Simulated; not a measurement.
WS:

```
W S
1.0
     3.44485    0.00000    0.00000
     0.00000    3.44485    0.00000
     0.00000    0.00000    3.44485
W S
1 1
Direct
  0.50000 0.50000 0.50000
  0.00000 0.00000 0.00000
```

The cell was built by a generator and needn't be a form met in nature.

```yaml
Program: an electronic-structure code
Task: relaxation of cell and atoms
Functional: HSEsol
Potentials_or_basis: built-in PAW
Cutoff: "420 eV (not typed: the program's choice for these potentials)"
k_mesh: 4 × 4 × 4
Occupations: fermi-dirac, width 0.05 eV
Spin: no spin polarisation
```

At the start: volume 20.44 Å³/atom.

Question: How do energy, volume and symmetry change on relaxing?

Answer: It ends after 7 steps and the volume is 12.94 Å³/atom (-36.7 %); space group Pm-3m (No. 221, to 0.05 Å).

The path:
```tsv
step	energy change (eV)	largest force (eV/Å)	volume (Å³)
1	0.0000	0.0000	40.88
2	-1.4757	0.0000	35.19
3	-2.6881	0.0000	30.05
4	-3.1458	0.0000	25.44
5	-3.1523	0.0000	25.83
6	-3.1523	0.0000	25.87
7	-3.1502	0.0000	25.87
```

Final structure:
```xyz
2
Lattice="2.9576 0.0000 0.0000 0.0000 2.9576 0.0000 0.0000 0.0000 2.9576" Properties=species:S:1:pos:R:3 pbc="T T T"
W     1.4788    1.4788    1.4788
S     0.0000    0.0000    0.0000
```

Caveat: the k mesh is coarse (spacing up to 0.46 Å⁻¹), so the values aren't converged, least of all with exact exchange; the volume moved by over 15 %; the plane-wave basis is chosen anew once the cell has moved, so the energies of steps on either side of that aren't comparable; the PAW data sets come from PBE, with cores solved anew for the run's functional, which leaves a small shift of forces and pressure.

The HSEsol cell relaxation behind this (2 atoms in its input) took 53 s on one NVIDIA H100 GPU, with 2 threads of AMD EPYC 7R13 (Zen 3). The host was shared, and the program was a development build.
